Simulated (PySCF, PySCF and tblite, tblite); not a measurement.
# C13H4F3NS2Se: conformers and averaged spectra, part 3 of 4

PySCF and tblite. Atoms count from 0.

### 11 Shieldings, conformer 1: B97-D/6-31G*

Job settings and geometry (Å):

```
{"job": {"xc": "B97-D", "basis": "6-31G*", "kind": "nmr", "pop": false}, "charge": 0, "multiplicity": 1}
N      6.433039     0.083680     1.805683
C      5.594844     0.061059     1.025598
C      4.549202     0.033325     0.082590
C      3.170789     0.031214     0.417655
C      2.343090     0.002561    -0.670249
C      0.916348    -0.006958    -0.687226
C      0.104051    -0.035140    -1.795233
C     -1.271416    -0.038808    -1.533237
C     -1.620025    -0.013898    -0.204154
C     -2.939668    -0.011534     0.334622
C     -3.312299     0.011127     1.653020
C     -4.709001     0.005408     1.824896
F     -5.296420     0.024786     3.025205
C     -5.392142    -0.021371     0.643930
F     -6.709899    -0.033759     0.471103
S     -4.332529    -0.040658    -0.720434
Se    -0.096650     0.018171     0.898497
S      3.253305    -0.023468    -2.166376
C      4.729334     0.005316    -1.276736
F      5.888209    -0.001349    -1.920818
H      2.810545     0.050958     1.433237
H      0.505566    -0.052803    -2.794840
H     -2.014672    -0.059158    -2.312575
H     -2.615337     0.031061     2.473397
```

The log of the run:

```text
coarse grid: 118216 points
cycle   1  E = -4049.9662765813  dE =  2.940e+00  |g| = 1.047e+00  |ddm| = 6.413e+00
cycle   2  E = -4048.8972401144  dE =  1.069e+00  |g| = 2.323e+00  |ddm| = 3.622e+00
cycle   3  E = -4050.0906424357  dE = -1.193e+00  |g| = 6.332e-01  |ddm| = 3.049e+00
cycle   4  E = -4050.1922743438  dE = -1.016e-01  |g| = 1.971e-01  |ddm| = 8.760e-01
cycle   5  E = -4050.1996885208  dE = -7.414e-03  |g| = 1.012e-01  |ddm| = 3.313e-01
cycle   6  E = -4050.2018941791  dE = -2.206e-03  |g| = 5.073e-02  |ddm| = 1.693e-01
cycle   7  E = -4050.2025785230  dE = -6.843e-04  |g| = 1.553e-02  |ddm| = 7.611e-02
cycle   8  E = -4050.2026404169  dE = -6.189e-05  |g| = 5.817e-03  |ddm| = 2.354e-02
cycle   9  E = -4050.2026484524  dE = -8.036e-06  |g| = 1.987e-03  |ddm| = 8.050e-03
final grid: 249568 points
cycle  10  E = -4050.2027938170  dE =  8.331e-06  |g| = 5.832e-03  |ddm| = 1.013e-02
cycle  11  E = -4050.2027087323  dE =  8.508e-05  |g| = 1.810e-02  |ddm| = 2.791e-02
cycle  12  E = -4050.2028026999  dE = -9.397e-05  |g| = 1.739e-03  |ddm| = 2.170e-02
cycle  13  E = -4050.2028034876  dE = -7.876e-07  |g| = 3.000e-04  |ddm| = 2.139e-03
cycle  14  E = -4050.2028035151  dE = -2.750e-08  |g| = 4.878e-05  |ddm| = 4.318e-04
cycle  15  E = -4050.2028035155  dE = -4.684e-10  |g| = 1.933e-05  |ddm| = 6.455e-05
converged SCF energy = -4050.2028035155

GIAO shielding tensors (ppm)
atom      isotropic    diamagn.    paramagn.     s11        s22        s33       span
  0 N       -3.040     343.329    -346.369   -149.810   -102.353    243.044    392.854
  1 C       95.234     254.875    -159.641     -1.088      2.440    284.348    285.436
  2 C      104.207     256.032    -151.826     63.082    100.146    149.392     86.310
  3 C       82.523     266.720    -184.197     27.856     76.947    142.766    114.910
  4 C       69.048     260.066    -191.018     15.100     68.234    123.810    108.711
  5 C       56.304     264.611    -208.307      7.156     46.606    115.150    107.994
  6 C       77.932     260.776    -182.844     24.443     68.139    141.214    116.771
  7 C       80.601     259.881    -179.280     27.150     70.608    144.047    116.897
  8 C       53.140     264.880    -211.740      4.143     41.079    114.197    110.055
  9 C       75.845     258.634    -182.788     19.046     66.745    141.745    122.700
 10 C       89.307     264.365    -175.058     39.236     79.461    149.224    109.988
 11 C       59.695     256.418    -196.723     30.417     59.462     89.206     58.789
 12 F      325.213     460.532    -135.320    236.138    313.813    425.687    189.550
 13 C       47.502     272.403    -224.901     20.548     46.226     75.733     55.185
 14 F      320.036     454.385    -134.349    262.978    271.399    425.730    162.752
 15 S      397.101    1059.688    -662.587    289.707    444.063    457.533    167.827
 16 Se    1353.079    3011.362   -1658.282   1044.973   1444.354   1569.912    524.939
 17 S      365.203    1059.094    -693.891    274.526    401.059    420.024    145.498
 18 C       27.674     264.546    -236.872    -22.952     39.240     66.732     89.684
 19 F      279.543     452.360    -172.817    198.501    239.363    400.764    202.262
 20 H       26.203      38.695     -12.491     20.975     26.134     31.502     10.526
 21 H       26.080      31.425      -5.345     21.265     27.135     29.839      8.574
 22 H       26.075      30.977      -4.902     21.128     27.220     29.877      8.749
 23 H       26.297      37.035     -10.739     21.373     26.482     31.036      9.663
```

Wall time 2.9 min (1 thread of Intel Xeon Platinum 8488C, shared host); peak memory 1.8 GiB.

In short: HOMO -4.87 eV, LUMO -2.80 eV; dipole 4.26 D.

### 12 Single-point energy, conformer 1: B3LYP/6-31G*

Changed since step 11:

```diff
@@ -1,2 +1,2 @@
-{"job": {"xc": "B97-D", "basis": "6-31G*", "kind": "nmr", "pop": false}, "charge": 0, "multiplicity": 1}
+{"job": {"xc": "B3LYP", "basis": "6-31G*", "kind": "sp"}, "charge": 0, "multiplicity": 1}
 N      6.433039     0.083680     1.805683
```

The log of the run:

```text
coarse grid: 118216 points
cycle   1  E = -4049.3989483189  dE =  3.490e+00  |g| = 9.942e-01  |ddm| = 6.316e+00
cycle   2  E = -4048.8298922442  dE =  5.691e-01  |g| = 1.875e+00  |ddm| = 2.867e+00
cycle   3  E = -4049.5726434853  dE = -7.428e-01  |g| = 3.552e-01  |ddm| = 2.192e+00
cycle   4  E = -4049.5993071735  dE = -2.666e-02  |g| = 1.428e-01  |ddm| = 4.803e-01
cycle   5  E = -4049.6035626991  dE = -4.256e-03  |g| = 4.557e-02  |ddm| = 1.792e-01
cycle   6  E = -4049.6040272151  dE = -4.645e-04  |g| = 1.707e-02  |ddm| = 6.576e-02
cycle   7  E = -4049.6040952984  dE = -6.808e-05  |g| = 5.419e-03  |ddm| = 2.342e-02
cycle   8  E = -4049.6041029800  dE = -7.682e-06  |g| = 1.504e-03  |ddm| = 7.367e-03
final grid: 249568 points
cycle   9  E = -4049.6041746623  dE =  1.819e-06  |g| = 3.063e-03  |ddm| = 5.330e-03
cycle  10  E = -4049.6041638152  dE =  1.085e-05  |g| = 7.074e-03  |ddm| = 1.085e-02
cycle  11  E = -4049.6041769709  dE = -1.316e-05  |g| = 7.613e-04  |ddm| = 7.881e-03
cycle  12  E = -4049.6041771172  dE = -1.463e-07  |g| = 1.035e-04  |ddm| = 8.598e-04
cycle  13  E = -4049.6041771200  dE = -2.782e-09  |g| = 3.076e-05  |ddm| = 1.465e-04
cycle  14  E = -4049.6041771202  dE = -2.510e-10  |g| = 9.547e-06  |ddm| = 4.574e-05
converged SCF energy = -4049.6041771202
```

It took 74 s on 1 thread of Intel Xeon Platinum 8488C, shared host; peak memory 1.8 GiB.

In short: HOMO -5.62 eV, LUMO -2.40 eV; dipole 4.14 D.

### 13 Shieldings, conformer 2: B97-D/6-31G*

Job settings and geometry (Å):

```
{"job": {"xc": "B97-D", "basis": "6-31G*", "kind": "nmr", "pop": false}, "charge": 0, "multiplicity": 1}
N     -6.178440     0.207449    -2.677075
C     -5.425502    -0.094441    -1.868673
C     -4.485044    -0.456194    -0.884917
C     -3.111209    -0.105070    -0.923638
C     -2.396730    -0.571318     0.144744
C     -1.005424    -0.398659     0.413344
C     -0.311135    -0.879148     1.498712
C      1.053685    -0.569979     1.527101
C      1.512907     0.173335     0.463351
C      2.851638     0.621325     0.246934
C      3.956196     0.413015     1.032832
C      5.117414     1.006231     0.503214
F      6.309713     0.929893     1.103390
C      4.899575     1.659999    -0.674510
F      5.788655     2.314423    -1.414033
S      3.247440     1.562802    -1.167795
Se     0.126370     0.561196    -0.743386
S     -3.413257    -1.473012     1.249554
C     -4.777480    -1.193076     0.234184
F     -5.963489    -1.678427     0.574219
H     -2.671962     0.474181    -1.719218
H     -0.792487    -1.454690     2.272006
H      1.697997    -0.891869     2.326040
H      3.958834    -0.138200     1.953549
```

The log of the run:

```text
coarse grid: 118216 points
cycle   1  E = -4049.9618790182  dE =  2.945e+00  |g| = 1.053e+00  |ddm| = 6.392e+00
cycle   2  E = -4048.8317145157  dE =  1.130e+00  |g| = 2.367e+00  |ddm| = 3.670e+00
cycle   3  E = -4050.0886815888  dE = -1.257e+00  |g| = 6.307e-01  |ddm| = 3.112e+00
cycle   4  E = -4050.1899440288  dE = -1.013e-01  |g| = 2.040e-01  |ddm| = 8.866e-01
cycle   5  E = -4050.1979913777  dE = -8.047e-03  |g| = 1.036e-01  |ddm| = 3.444e-01
cycle   6  E = -4050.2002679842  dE = -2.277e-03  |g| = 5.353e-02  |ddm| = 1.721e-01
cycle   7  E = -4050.2010230437  dE = -7.551e-04  |g| = 1.642e-02  |ddm| = 7.949e-02
cycle   8  E = -4050.2010941364  dE = -7.109e-05  |g| = 5.426e-03  |ddm| = 2.367e-02
cycle   9  E = -4050.2011012552  dE = -7.119e-06  |g| = 1.670e-03  |ddm| = 7.267e-03
final grid: 249568 points
cycle  10  E = -4050.2012117945  dE =  5.916e-06  |g| = 5.050e-03  |ddm| = 8.237e-03
cycle  11  E = -4050.2011469064  dE =  6.489e-05  |g| = 1.624e-02  |ddm| = 2.319e-02
cycle  12  E = -4050.2012182412  dE = -7.133e-05  |g| = 1.339e-03  |ddm| = 1.796e-02
cycle  13  E = -4050.2012186890  dE = -4.478e-07  |g| = 2.380e-04  |ddm| = 1.657e-03
cycle  14  E = -4050.2012187053  dE = -1.630e-08  |g| = 5.539e-05  |ddm| = 3.411e-04
cycle  15  E = -4050.2012187060  dE = -6.485e-10  |g| = 1.980e-05  |ddm| = 7.590e-05
converged SCF energy = -4050.2012187060

GIAO shielding tensors (ppm)
atom      isotropic    diamagn.    paramagn.     s11        s22        s33       span
  0 N       -3.039     343.149    -346.188   -149.769   -102.328    242.981    392.750
  1 C       95.246     254.611    -159.365     -1.059      2.444    284.352    285.411
  2 C      104.214     255.862    -151.648     63.099    100.124    149.420     86.321
  3 C       82.467     266.391    -183.924     27.590     77.007    142.804    115.214
  4 C       68.960     259.856    -190.896     14.963     68.236    123.680    108.717
  5 C       57.119     264.405    -207.286     10.570     46.848    113.938    103.368
  6 C       77.225     261.265    -184.040     23.455     68.241    139.979    116.524
  7 C       80.268     260.042    -179.773     26.261     65.696    148.849    122.587
  8 C       53.660     263.391    -209.731      4.467     41.421    115.091    110.624
  9 C       75.961     258.527    -182.567     16.859     68.623    142.399    125.540
 10 C       92.622     259.417    -166.795     43.388     76.001    158.478    115.090
 11 C       59.276     259.368    -200.092     29.960     60.070     87.799     57.839
 12 F      324.922     456.468    -131.546    236.279    316.620    421.867    185.588
 13 C       48.767     271.541    -222.774     23.653     46.484     76.165     52.513
 14 F      320.573     457.170    -136.597    265.212    270.786    425.720    160.507
 15 S      391.814    1062.733    -670.919    285.189    421.307    468.947    183.757
 16 Se    1354.617    3010.050   -1655.433   1058.754   1427.101   1577.996    519.243
 17 S      365.147    1059.102    -693.956    275.011    400.855    419.575    144.564
 18 C       27.787     264.605    -236.818    -22.809     39.403     66.767     89.577
 19 F      279.912     452.208    -172.296    199.028    239.833    400.874    201.846
 20 H       26.227      38.246     -12.019     21.032     26.095     31.554     10.522
 21 H       25.995      31.766      -5.770     21.169     27.011     29.807      8.638
 22 H       25.855      32.866      -7.011     21.324     27.246     28.996      7.671
 23 H       26.141      32.362      -6.221     21.997     27.089     29.338      7.341
```

Run time: 2.9 min. Hardware: 1 thread of Intel Xeon Platinum 8488C, shared host; peak memory 1.8 GiB.

Key values: HOMO -4.86 eV, LUMO -2.80 eV; dipole 4.67 D.

### 14 Single-point energy, conformer 2: B3LYP/6-31G*

Changed since step 13:

```diff
@@ -1,2 +1,2 @@
-{"job": {"xc": "B97-D", "basis": "6-31G*", "kind": "nmr", "pop": false}, "charge": 0, "multiplicity": 1}
+{"job": {"xc": "B3LYP", "basis": "6-31G*", "kind": "sp"}, "charge": 0, "multiplicity": 1}
 N     -6.178440     0.207449    -2.677075
```

The log of the run:

```text
coarse grid: 118216 points
cycle   1  E = -4049.3950857334  dE =  3.494e+00  |g| = 9.990e-01  |ddm| = 6.294e+00
cycle   2  E = -4048.8052652710  dE =  5.898e-01  |g| = 1.896e+00  |ddm| = 2.888e+00
cycle   3  E = -4049.5711557529  dE = -7.659e-01  |g| = 3.514e-01  |ddm| = 2.218e+00
cycle   4  E = -4049.5971946834  dE = -2.604e-02  |g| = 1.461e-01  |ddm| = 4.811e-01
cycle   5  E = -4049.6016862144  dE = -4.492e-03  |g| = 4.474e-02  |ddm| = 1.837e-01
cycle   6  E = -4049.6021333858  dE = -4.472e-04  |g| = 1.846e-02  |ddm| = 6.574e-02
cycle   7  E = -4049.6022130542  dE = -7.967e-05  |g| = 5.262e-03  |ddm| = 2.455e-02
cycle   8  E = -4049.6022201551  dE = -7.101e-06  |g| = 1.658e-03  |ddm| = 7.204e-03
final grid: 249568 points
cycle   9  E = -4049.6022520136  dE =  2.333e-06  |g| = 3.434e-03  |ddm| = 5.875e-03
cycle  10  E = -4049.6022379638  dE =  1.405e-05  |g| = 7.984e-03  |ddm| = 1.214e-02
cycle  11  E = -4049.6022549204  dE = -1.696e-05  |g| = 8.981e-04  |ddm| = 8.928e-03
cycle  12  E = -4049.6022551235  dE = -2.031e-07  |g| = 9.639e-05  |ddm| = 9.687e-04
cycle  13  E = -4049.6022551259  dE = -2.388e-09  |g| = 3.072e-05  |ddm| = 1.396e-04
cycle  14  E = -4049.6022551261  dE = -2.310e-10  |g| = 1.007e-05  |ddm| = 4.321e-05
converged SCF energy = -4049.6022551261
```

Run time: 74 s. Hardware: 1 thread of Intel Xeon Platinum 8488C, shared host; peak memory 1.8 GiB.

Key values: HOMO -5.60 eV, LUMO -2.40 eV; dipole 4.56 D.

### 15 Shieldings, conformer 3: B97-D/6-31G*

Job settings and geometry (Å):

```
{"job": {"xc": "B97-D", "basis": "6-31G*", "kind": "nmr", "pop": false}, "charge": 0, "multiplicity": 1}
N      6.929128    -0.086338     0.868712
C      5.922246    -0.081681     0.322860
C      4.670065    -0.074672    -0.321369
C      3.427554    -0.043046     0.363335
C      2.344973    -0.040972    -0.473501
C      0.957536    -0.012630    -0.129556
C      0.422311     0.019421     1.138050
C     -0.975928     0.042988     1.198515
C     -1.623224     0.030861    -0.014817
C     -3.031875     0.048921    -0.234930
C     -3.696972     0.036139    -1.432933
C     -5.095634     0.060531    -1.280864
F     -5.941935     0.053569    -2.315310
C     -5.489755     0.091663     0.025145
F     -6.733081     0.119444     0.494042
S     -4.145567     0.092066     1.110892
Se    -0.393909    -0.015155    -1.436021
S      2.835015    -0.078800    -2.151905
C      4.492244    -0.096386    -1.681027
F      5.443866    -0.128015    -2.603181
H      3.362500    -0.023042     1.435223
H      1.034565     0.025963     2.022664
H     -1.518761     0.068916     2.128610
H     -3.207096     0.010020    -2.391298
```

The log of the run:

```text
coarse grid: 118216 points
cycle   1  E = -4049.9611966316  dE =  2.946e+00  |g| = 1.054e+00  |ddm| = 6.396e+00
cycle   2  E = -4048.8064907412  dE =  1.155e+00  |g| = 2.378e+00  |ddm| = 3.697e+00
cycle   3  E = -4050.0892048187  dE = -1.283e+00  |g| = 6.265e-01  |ddm| = 3.144e+00
cycle   4  E = -4050.1905461630  dE = -1.013e-01  |g| = 1.987e-01  |ddm| = 8.821e-01
cycle   5  E = -4050.1975721162  dE = -7.026e-03  |g| = 1.104e-01  |ddm| = 3.507e-01
cycle   6  E = -4050.2003145876  dE = -2.742e-03  |g| = 5.320e-02  |ddm| = 1.795e-01
cycle   7  E = -4050.2010359175  dE = -7.213e-04  |g| = 1.652e-02  |ddm| = 7.648e-02
cycle   8  E = -4050.2011076328  dE = -7.172e-05  |g| = 5.925e-03  |ddm| = 2.441e-02
cycle   9  E = -4050.2011163238  dE = -8.691e-06  |g| = 1.873e-03  |ddm| = 8.281e-03
final grid: 249568 points
cycle  10  E = -4050.2011298202  dE =  7.454e-06  |g| = 5.573e-03  |ddm| = 1.001e-02
cycle  11  E = -4050.2010487707  dE =  8.105e-05  |g| = 1.780e-02  |ddm| = 2.699e-02
cycle  12  E = -4050.2011378420  dE = -8.907e-05  |g| = 1.633e-03  |ddm| = 2.093e-02
cycle  13  E = -4050.2011385357  dE = -6.937e-07  |g| = 3.105e-04  |ddm| = 2.025e-03
cycle  14  E = -4050.2011385636  dE = -2.789e-08  |g| = 6.383e-05  |ddm| = 4.215e-04
cycle  15  E = -4050.2011385645  dE = -8.386e-10  |g| = 2.464e-05  |ddm| = 8.544e-05
converged SCF energy = -4050.2011385645

GIAO shielding tensors (ppm)
atom      isotropic    diamagn.    paramagn.     s11        s22        s33       span
  0 N       -2.634     342.762    -345.395   -149.358   -102.397    243.855    393.212
  1 C       95.011     254.060    -159.049     -1.479      2.082    284.429    285.908
  2 C      103.664     257.187    -153.523     62.395    100.476    148.121     85.726
  3 C       85.553     263.171    -177.618     31.430     73.110    152.120    120.690
  4 C       69.341     258.990    -189.649     13.008     70.195    124.819    111.811
  5 C       57.413     262.867    -205.453      7.493     47.538    117.210    109.717
  6 C       78.884     262.101    -183.217     23.977     63.400    149.275    125.298
  7 C       79.797     260.880    -181.083     26.342     70.065    142.983    116.640
  8 C       53.547     263.556    -210.009      6.851     41.554    112.235    105.384
  9 C       75.803     258.890    -183.086     19.022     66.579    141.809    122.786
 10 C       89.368     262.894    -173.526     39.178     79.952    148.975    109.797
 11 C       59.699     257.242    -197.542     30.462     59.377     89.258     58.796
 12 F      325.348     458.134    -132.786    236.346    313.910    425.789    189.443
 13 C       47.580     272.423    -224.843     20.600     46.438     75.703     55.103
 14 F      320.249     454.372    -134.123    263.297    271.897    425.553    162.256
 15 S      396.997    1060.506    -663.509    289.788    443.784    457.419    167.631
 16 Se    1348.915    3008.810   -1659.895   1059.846   1407.676   1579.224    519.378
 17 S      361.044    1060.677    -699.633    274.532    396.335    412.266    137.734
 18 C       29.097     265.138    -236.041    -18.772     38.500     67.563     86.335
 19 F      280.559     454.118    -173.559    198.537    242.213    400.925    202.388
 20 H       26.003      35.920      -9.918     21.570     26.777     29.661      8.091
 21 H       25.779      35.126      -9.347     21.296     27.166     28.876      7.580
 22 H       25.983      32.696      -6.713     21.014     27.099     29.836      8.822
 23 H       26.330      34.982      -8.652     21.420     26.440     31.131      9.712
```

Run time: 2.9 min. Hardware: 1 thread of Intel Xeon Platinum 8488C, shared host; peak memory 1.8 GiB.

This run: HOMO -4.86 eV, LUMO -2.81 eV; dipole 3.39 D.

### 16 Single-point energy, conformer 3: B3LYP/6-31G*

Changed since step 15:

```diff
@@ -1,2 +1,2 @@
-{"job": {"xc": "B97-D", "basis": "6-31G*", "kind": "nmr", "pop": false}, "charge": 0, "multiplicity": 1}
+{"job": {"xc": "B3LYP", "basis": "6-31G*", "kind": "sp"}, "charge": 0, "multiplicity": 1}
 N      6.929128    -0.086338     0.868712
```

The log of the run:

```text
coarse grid: 118216 points
cycle   1  E = -4049.3947516659  dE =  3.495e+00  |g| = 9.994e-01  |ddm| = 6.298e+00
cycle   2  E = -4048.7936472573  dE =  6.011e-01  |g| = 1.902e+00  |ddm| = 2.904e+00
cycle   3  E = -4049.5715405010  dE = -7.779e-01  |g| = 3.480e-01  |ddm| = 2.239e+00
cycle   4  E = -4049.5974627297  dE = -2.592e-02  |g| = 1.430e-01  |ddm| = 4.753e-01
cycle   5  E = -4049.6015864549  dE = -4.124e-03  |g| = 4.864e-02  |ddm| = 1.863e-01
cycle   6  E = -4049.6021407480  dE = -5.543e-04  |g| = 1.972e-02  |ddm| = 7.424e-02
cycle   7  E = -4049.6022324746  dE = -9.173e-05  |g| = 5.117e-03  |ddm| = 2.531e-02
cycle   8  E = -4049.6022393220  dE = -6.847e-06  |g| = 1.649e-03  |ddm| = 7.216e-03
final grid: 249568 points
cycle   9  E = -4049.6021541190  dE =  2.132e-06  |g| = 3.381e-03  |ddm| = 5.804e-03
cycle  10  E = -4049.6021419831  dE =  1.214e-05  |g| = 7.632e-03  |ddm| = 1.123e-02
cycle  11  E = -4049.6021568436  dE = -1.486e-05  |g| = 8.393e-04  |ddm| = 8.180e-03
cycle  12  E = -4049.6021570204  dE = -1.768e-07  |g| = 1.064e-04  |ddm| = 9.173e-04
cycle  13  E = -4049.6021570234  dE = -3.020e-09  |g| = 2.852e-05  |ddm| = 1.506e-04
cycle  14  E = -4049.6021570236  dE = -2.001e-10  |g| = 9.681e-06  |ddm| = 4.129e-05
converged SCF energy = -4049.6021570236
```

It took 72 s on 1 thread of Intel Xeon Platinum 8488C, shared host; peak memory 1.8 GiB.

In short: HOMO -5.60 eV, LUMO -2.41 eV; dipole 3.11 D.

(Continued in part 4 of 4.)
